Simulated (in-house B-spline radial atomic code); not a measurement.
# Hs⁴⁴⁺: excited configurations

Wanted: excitation energies of Hs⁴⁴⁺ as differences of total energies (ΔSCF).

Method: Dirac-Hartree-Fock, average of configuration, Fermi nucleus, basis-set limit. Code: in-house B-spline radial atomic code version 1.

## Step 1: What is computed

```
element       : hassium (Z = 108)
charge        : +44
electrons     : 64
configuration : [Kr] 4d10 4f14 5s2 5p2
Hamiltonian   : Dirac-Coulomb
nucleus       : Fermi, rms radius 5.967 fm
```

The outer shells:

[Kr] 4d10 4f14 5s2 5p2
```
[Kr] core
4d [↑↓][↑↓][↑↓][↑↓][↑↓]
4f [↑↓][↑↓][↑↓][↑↓][↑↓][↑↓][↑↓]
5s [↑↓]
5p [↑ ][↑ ][  ]
```

The boxes draw the filling by Hund's rule, which heavy ions in jj coupling don't follow; these runs average over all states of the configuration.

The configuration is taken from the isoelectronic series, and need not be the lowest at this charge.

Input settings:

```ini
Z = 108
electrons = 64.0
configuration = [Kr] 4d10 4f14 5s2 5p2
hamiltonian = dirac
method = hf
spin_polarised = False
nucleus = fermi
rms_radius = 5.966643181944908
mass_number = 269
atomic_mass = 269.133649
speed_of_light = 137.035999084
```

This reference run was done before. Its total energy is -41792.098861 hartree, and its levels are (the highest eight at most):

```tsv
orbital	occupation	energy (eV)	<r> (bohr)
4p3/2	4	-3368.03	0.2766
4d3/2	4	-3008.42	0.2674
4d5/2	6	-2901.52	0.2778
4f5/2	6	-2436.45	0.2555
4f7/2	8	-2405.20	0.2603
5s1/2	2	-2075.43	0.4542
5p1/2	0.666667	-1972.54	0.4578
5p3/2	1.33333	-1758.40	0.5135
```

## Step 2: [Kr] 4d10 4f13 5s2 5p2 8g1

Changes to the settings of step 1:

```diff
@@ -2,3 +2,3 @@
 electrons = 64.0
-configuration = [Kr] 4d10 4f14 5s2 5p2
+configuration = [Kr] 4d10 4f13 5s2 5p2 8g1
 hamiltonian = dirac
```

Results of the run (chosen fields of its result record, rounded):

```text
{
  "status": "converged",
  "scf [iteration, energy, orbital gradient]": [
    [1, -41457.9865838, 10.8],
    [2, -41696.1985064, 2.82],
    [3, -41716.9426253, 1.03],
    [4, -41719.640756, 0.368],
    [5, -41719.9840215, 0.106],
    [6, -41720.0208169, 0.00248],
    [7, -41720.020829, 7.92e-05],
    [8, -41720.020829, 3.86e-06],
    [9, -41720.020829, 6.08e-08]
  ],
  "energy [hartree]": {"total": -41720.020829, "kinetic": 57590.0148837, "nuclear": -109484.785388, "coulomb": 10729.9882619, "exact_exchange": -555.238587037},
  "breit [hartree]": {"gaunt": 75.85086, "retardation": -7.71205, "frequency_dependence": -2.153544},
  "qed [hartree]": {"self_energy": 71.50216, "uehling": -23.7364, "wichmann_kroll": 1.466049},
  "recoil [hartree]": 0.04374463,
  "total_with_corrections [hartree]": -41604.7600166,
  "orbitals [hartree, bohr; first row names the columns]": [
    ["name", "occ", "eps", "<r>"],
    ["1s1/2", 2.0, -6476.4637, 0.010518],
    ["2s1/2", 2.0, -1351.8567, 0.043165],
    ["2p1/2", 2.0, -1313.6644, 0.033914],
    ["2p3/2", 4.0, -988.65528, 0.046545],
    ["3s1/2", 2.0, -407.51545, 0.11356],
    ["3p1/2", 2.0, -389.6912, 0.10547],
    ["3p3/2", 4.0, -310.77102, 0.12771],
    ["3d3/2", 4.0, -283.69102, 0.10918],
    ["3d5/2", 6.0, -269.64111, 0.11536],
    ["4s1/2", 2.0, -157.64356, 0.24159],
    ["4p1/2", 2.0, -149.0597, 0.23759],
    ["4p3/2", 4.0, -125.96812, 0.27555],
    ["4d3/2", 4.0, -112.76653, 0.26614],
    ["4d5/2", 6.0, -108.79479, 0.27643],
    ["4f5/2", 5.5714, -91.896273, 0.2536],
    ["4f7/2", 7.4286, -90.729852, 0.25832],
    ["5s1/2", 2.0, -77.786634, 0.451],
    ["5p1/2", 0.66667, -73.994741, 0.45424],
    ["5p3/2", 1.3333, -65.962639, 0.50916],
    ["8g7/2", 0.44444, -16.631349, 1.7991],
    ["8g9/2", 0.55556, -16.607979, 1.8024]
  ],
  "sum_r [bohr^k]": {"-1": 1014.356, "1": 14.23935, "2": 7.407547},
  "energy_minus_base [hartree]": 72.0780324,
  "energy_minus_base_with_corrections [hartree]": 72.0483912
}
```

It took 1.1 s on 1 thread, shared host.

energy_minus_base is the energy less that of the reference run.

## Step 3: Configuration [Kr] 4d10 4f14 5s2 5p1 6s1

Changes to the settings of step 2:

```diff
@@ -2,3 +2,3 @@
 electrons = 64.0
-configuration = [Kr] 4d10 4f13 5s2 5p2 8g1
+configuration = [Kr] 4d10 4f14 5s2 5p1 6s1
 hamiltonian = dirac
```

Results of the run:

```text
{
  "status": "converged",
  "scf [iteration, energy, orbital gradient]": [
    [1, -41507.362886, 10.4],
    [2, -41745.0701081, 2.86],
    [3, -41767.9140856, 1.03],
    [4, -41770.7871878, 0.363],
    [5, -41771.133019, 0.108],
    [6, -41771.1739716, 0.00248],
    [7, -41771.1739838, 2.9e-05],
    [8, -41771.1739838, 1.69e-06],
    [9, -41771.1739838, 8.13e-08]
  ],
  "energy [hartree]": {"total": -41771.1739838, "kinetic": 57639.0688246, "nuclear": -109702.91982, "coulomb": 10853.1014115, "exact_exchange": -560.424399554},
  "breit [hartree]": {"gaunt": 75.83221, "retardation": -7.707244, "frequency_dependence": -2.14567},
  "qed [hartree]": {"self_energy": 71.52253, "uehling": -23.74872, "wichmann_kroll": 1.466641},
  "recoil [hartree]": 0.04377644,
  "total_with_corrections [hartree]": -41655.9104555,
  "orbitals [hartree, bohr; first row names the columns]": [
    ["name", "occ", "eps", "<r>"],
    ["1s1/2", 2.0, -6474.503, 0.010518],
    ["2s1/2", 2.0, -1349.751, 0.043162],
    ["2p1/2", 2.0, -1311.5749, 0.033912],
    ["2p3/2", 4.0, -986.51912, 0.046542],
    ["3s1/2", 2.0, -405.31647, 0.11357],
    ["3p1/2", 2.0, -387.47774, 0.10549],
    ["3p3/2", 4.0, -308.58846, 0.12776],
    ["3d3/2", 4.0, -281.5073, 0.10922],
    ["3d5/2", 6.0, -267.45985, 0.11541],
    ["4s1/2", 2.0, -155.84753, 0.24211],
    ["4p1/2", 2.0, -147.23845, 0.23821],
    ["4p3/2", 4.0, -124.30441, 0.27645],
    ["4d3/2", 4.0, -111.10602, 0.26717],
    ["4d5/2", 6.0, -107.17308, 0.27759],
    ["4f5/2", 6.0, -90.097105, 0.25519],
    ["4f7/2", 8.0, -88.947136, 0.26],
    ["5s1/2", 2.0, -76.561925, 0.45295],
    ["5p1/2", 0.33333, -72.860256, 0.45669],
    ["5p3/2", 0.66667, -64.959756, 0.51255],
    ["6s1/2", 1.0, -46.303269, 0.7373]
  ],
  "sum_r [bohr^k]": {"-1": 1016.376, "1": 12.98884, "2": 4.170047},
  "energy_minus_base [hartree]": 20.9248776,
  "energy_minus_base_with_corrections [hartree]": 20.8979523
}
```

Wall time 0.75 s (1 thread, shared host).

## Step 4: Run with [Kr] 4d9 4f14 5s2 5p2 6d1

Changes to the settings of step 3:

```diff
@@ -2,3 +2,3 @@
 electrons = 64.0
-configuration = [Kr] 4d10 4f14 5s2 5p1 6s1
+configuration = [Kr] 4d9 4f14 5s2 5p2 6d1
 hamiltonian = dirac
```

Results of the run:

```text
{
  "status": "converged",
  "scf [iteration, energy, orbital gradient]": [
    [1, -41454.7738482, 10.8],
    [2, -41695.6022159, 2.93],
    [3, -41718.1070257, 1.05],
    [4, -41720.9665847, 0.37],
    [5, -41721.3160802, 0.109],
    [6, -41721.3564876, 0.00322],
    [7, -41721.3565097, 8.53e-05],
    [8, -41721.3565097, 4.28e-06],
    [9, -41721.3565097, 6.44e-08]
  ],
  "energy [hartree]": {"total": -41721.3565097, "kinetic": 57587.1463973, "nuclear": -109527.495656, "coulomb": 10773.5069016, "exact_exchange": -554.514152888},
  "breit [hartree]": {"gaunt": 75.77655, "retardation": -7.700768, "frequency_dependence": -2.152322},
  "qed [hartree]": {"self_energy": 71.49767, "uehling": -23.73684, "wichmann_kroll": 1.466075},
  "recoil [hartree]": 0.04374702,
  "total_with_corrections [hartree]": -41606.1624027,
  "orbitals [hartree, bohr; first row names the columns]": [
    ["name", "occ", "eps", "<r>"],
    ["1s1/2", 2.0, -6476.0711, 0.010518],
    ["2s1/2", 2.0, -1351.3503, 0.043161],
    ["2p1/2", 2.0, -1313.1945, 0.033911],
    ["2p3/2", 4.0, -988.12353, 0.046538],
    ["3s1/2", 2.0, -406.72345, 0.11355],
    ["3p1/2", 2.0, -388.9225, 0.10546],
    ["3p3/2", 4.0, -309.97685, 0.1277],
    ["3d3/2", 4.0, -282.92399, 0.10928],
    ["3d5/2", 6.0, -268.86111, 0.11547],
    ["4s1/2", 2.0, -156.85446, 0.2417],
    ["4p1/2", 2.0, -148.24203, 0.2377],
    ["4p3/2", 4.0, -125.19027, 0.27578],
    ["4d3/2", 3.6, -112.11585, 0.26621],
    ["4d5/2", 5.4, -108.15624, 0.27649],
    ["4f5/2", 6.0, -91.098805, 0.25398],
    ["4f7/2", 8.0, -89.938193, 0.25872],
    ["5s1/2", 2.0, -77.20478, 0.45144],
    ["5p1/2", 0.66667, -73.416024, 0.4547],
    ["5p3/2", 1.3333, -65.404248, 0.50979],
    ["6d3/2", 0.4, -37.713577, 0.84022],
    ["6d5/2", 0.6, -37.03023, 0.85666]
  ],
  "sum_r [bohr^k]": {"-1": 1014.751, "1": 13.28286, "2": 4.535834},
  "energy_minus_base [hartree]": 70.7423517,
  "energy_minus_base_with_corrections [hartree]": 70.6460051
}
```

Wall time 0.96 s (1 thread, shared host).

Radial density 4πr²n(r) and radial functions P(r) = rR(r):

```tsv
r (bohr)	4πr²n	4d5/2	5p3/2	6d5/2
0.00118	69.18	0.0001	0.0095	0.0001
0.00179	102.3	0.0004	0.0198	0.0002
0.00270	140.4	0.0012	0.0401	0.0005
0.00408	174.4	0.0038	0.0793	0.0017
0.00617	188.8	0.0117	0.1504	0.0052
0.00932	175.5	0.0347	0.2668	0.0153
0.0141	158.9	0.0974	0.4270	0.0429
0.0213	182.6	0.2502	0.5690	0.1098
0.0321	216.0	0.5621	0.5245	0.2444
0.0485	184.9	1.0369	0.0798	0.4404
0.0733	191.8	1.3528	-0.6212	0.5342
0.111	202.9	0.7551	-0.6373	0.1804
0.167	141.9	-0.9452	0.5630	-0.5474
0.252	149.5	-2.1490	0.9530	-0.4795
0.381	58.26	-1.4296	-0.9368	0.7600
0.576	11.21	-0.3137	-1.6350	0.2665
0.870	2.325	-0.0155	-0.4406	-1.3718
1.31	0.2939	-0.0001	-0.0181	-0.5591
1.98	0.0004190	0.0000	-0.0001	-0.0218
3.00	1.073e-09	0.0000	0.0000	0.0000
```

Clear maxima of the radial density (full grid of the record): 0.0062, 0.032, 0.090, 0.20 bohr.

X-ray form factor of the spherical density:

```tsv
sinθ/λ (1/Å)	f (electrons)
0	64.000
0.1	63.668
0.2	62.701
0.3	61.176
0.4	59.202
0.6	54.365
0.8	48.950
1	43.434
1.4	33.314
1.8	25.627
2.5	17.752
4	11.381
6	6.813
```

## Step 5: Configuration [Kr] 4d10 4f14 5s2 5p1 8s1

Changes to the settings of step 4:

```diff
@@ -2,3 +2,3 @@
 electrons = 64.0
-configuration = [Kr] 4d9 4f14 5s2 5p2 6d1
+configuration = [Kr] 4d10 4f14 5s2 5p1 8s1
 hamiltonian = dirac
```

Results of the run:

```text
{
  "status": "converged",
  "scf [iteration, energy, orbital gradient]": [
    [1, -41482.3710802, 10.4],
    [2, -41721.5565925, 2.86],
    [3, -41744.2128963, 1.03],
    [4, -41747.0795789, 0.365],
    [5, -41747.4279571, 0.108],
    [6, -41747.4685593, 0.00247],
    [7, -41747.4685712, 2.48e-05],
    [8, -41747.4685712, 2.49e-06],
    [9, -41747.4685712, 6.31e-08]
  ],
  "energy [hartree]": {"total": -41747.4685712, "kinetic": 57605.8692647, "nuclear": -109600.633443, "coulomb": 10807.3152403, "exact_exchange": -560.019633381},
  "breit [hartree]": {"gaunt": 75.79881, "retardation": -7.702675, "frequency_dependence": -2.146414},
  "qed [hartree]": {"self_energy": 71.48944, "uehling": -23.73679, "wichmann_kroll": 1.465973},
  "recoil [hartree]": 0.04374525,
  "total_with_corrections [hartree]": -41632.2564855,
  "orbitals [hartree, bohr; first row names the columns]": [
    ["name", "occ", "eps", "<r>"],
    ["1s1/2", 2.0, -6475.3491, 0.010518],
    ["2s1/2", 2.0, -1350.5399, 0.043162],
    ["2p1/2", 2.0, -1312.3825, 0.033911],
    ["2p3/2", 4.0, -987.31188, 0.046541],
    ["3s1/2", 2.0, -406.05823, 0.11357],
    ["3p1/2", 2.0, -388.23269, 0.10549],
    ["3p3/2", 4.0, -309.33277, 0.12775],
    ["3d3/2", 4.0, -282.26133, 0.10921],
    ["3d5/2", 6.0, -268.21088, 0.1154],
    ["4s1/2", 2.0, -156.53331, 0.24209],
    ["4p1/2", 2.0, -147.93776, 0.23815],
    ["4p3/2", 4.0, -124.98784, 0.27635],
    ["4d3/2", 4.0, -111.79623, 0.26705],
    ["4d5/2", 6.0, -107.85899, 0.27745],
    ["4f5/2", 6.0, -90.792996, 0.25502],
    ["4f7/2", 8.0, -89.641237, 0.25982],
    ["5s1/2", 2.0, -77.137005, 0.45254],
    ["5p1/2", 0.33333, -73.458884, 0.45611],
    ["5p3/2", 0.66667, -65.526423, 0.51134],
    ["8s1/2", 1.0, -22.594361, 1.4993]
  ],
  "sum_r [bohr^k]": {"-1": 1015.429, "1": 13.74452, "2": 6.061142},
  "energy_minus_base [hartree]": 44.6302902,
  "energy_minus_base_with_corrections [hartree]": 44.5519222
}
```

Wall time 0.82 s (1 thread, shared host).

## Step 6: Configuration [Kr] 4d10 4f14 5s2 5p1 6g1

Changes to the settings of step 5:

```diff
@@ -2,3 +2,3 @@
 electrons = 64.0
-configuration = [Kr] 4d10 4f14 5s2 5p1 8s1
+configuration = [Kr] 4d10 4f14 5s2 5p1 6g1
 hamiltonian = dirac
```

Results of the run:

```text
{
  "status": "converged",
  "scf [iteration, energy, orbital gradient]": [
    [1, -41489.4323183, 10.4],
    [2, -41728.5517912, 2.87],
    [3, -41751.3602134, 1.03],
    [4, -41754.2446256, 0.364],
    [5, -41754.5941641, 0.109],
    [6, -41754.6351689, 0.00254],
    [7, -41754.6351816, 8.21e-05],
    [8, -41754.6351816, 3.96e-06],
    [9, -41754.6351816, 5.57e-08]
  ],
  "energy [hartree]": {"total": -41754.6351816, "kinetic": 57607.7312189, "nuclear": -109640.099891, "coulomb": 10837.9367722, "exact_exchange": -560.203281798},
  "breit [hartree]": {"gaunt": 75.78318, "retardation": -7.70118, "frequency_dependence": -2.146665},
  "qed [hartree]": {"self_energy": 71.47123, "uehling": -23.73034, "wichmann_kroll": 1.465611},
  "recoil [hartree]": 0.043737,
  "total_with_corrections [hartree]": -41639.4496148,
  "orbitals [hartree, bohr; first row names the columns]": [
    ["name", "occ", "eps", "<r>"],
    ["1s1/2", 2.0, -6474.9285, 0.010518],
    ["2s1/2", 2.0, -1350.0842, 0.043162],
    ["2p1/2", 2.0, -1311.9379, 0.033911],
    ["2p3/2", 4.0, -986.85739, 0.046541],
    ["3s1/2", 2.0, -405.56669, 0.11357],
    ["3p1/2", 2.0, -387.74895, 0.10548],
    ["3p3/2", 4.0, -308.84049, 0.12775],
    ["3d3/2", 4.0, -281.77658, 0.10921],
    ["3d5/2", 6.0, -267.72365, 0.1154],
    ["4s1/2", 2.0, -156.02274, 0.24213],
    ["4p1/2", 2.0, -147.43291, 0.23818],
    ["4p3/2", 4.0, -124.49004, 0.27641],
    ["4d3/2", 4.0, -111.30062, 0.26711],
    ["4d5/2", 6.0, -107.3654, 0.27753],
    ["4f5/2", 6.0, -90.298226, 0.25512],
    ["4f7/2", 8.0, -89.146894, 0.25993],
    ["5s1/2", 2.0, -76.69391, 0.45298],
    ["5p1/2", 0.33333, -73.022805, 0.45653],
    ["5p3/2", 0.66667, -65.111176, 0.51192],
    ["6g7/2", 0.44444, -29.788519, 0.89739],
    ["6g9/2", 0.55556, -29.741864, 0.89982]
  ],
  "sum_r [bohr^k]": {"-1": 1015.794, "1": 13.14781, "2": 4.482483},
  "energy_minus_base [hartree]": 37.4636798,
  "energy_minus_base_with_corrections [hartree]": 37.358793
}
```

Run time: 0.97 s. Hardware: 1 thread, shared host.

## Step 7: All configurations in order

| net move | configuration | energy above the reference (eV) | with Breit, QED, recoil (eV) | largest <r> (bohr) |
| --- | --- | --- | --- | --- |
| 5p → 6s | [Kr] 4d10 4f14 5s2 5p1 6s1 | 569.39 | 568.66 | 0.737 |
| 5p → 6g | [Kr] 4d10 4f14 5s2 5p1 6g1 | 1019.44 | 1016.58 | 0.900 |
| 5p → 8s | [Kr] 4d10 4f14 5s2 5p1 8s1 | 1214.45 | 1212.32 | 1.50 |
| 4d → 6d | [Kr] 4d9 4f14 5s2 5p2 6d1 | 1925.00 | 1922.38 | 0.857 |
| 4f → 8g | [Kr] 4d10 4f13 5s2 5p2 8g1 | 1961.34 | 1960.54 | 1.80 |

Quantum defects of the promoted electron, δ = n − ζ/√(−2ε) with ζ = 45 and ε its orbital energy in hartree:

| promotion | δ |
| --- | --- |
| 5p → 6s | 1.324 |
| 5p → 6g | 0.167 |
| 5p → 8s | 1.306 |
| 4d → 6d | 0.790 |
| 4f → 8g | 0.194 |

**Reading.** The lowest of them is 5p → 6s at 569.39 eV and the highest 4f → 8g at 1961.34 eV. 2 of them lie more than 2 % above the ionisation threshold that Koopmans' theorem gives (1758.40 eV), where such states can decay by emitting an electron. Two partly filled shells share a symmetry and can mix in the average, which may lower the energy, for: 4d → 6d. These are averages over configurations, without correlation, not spectroscopic levels.
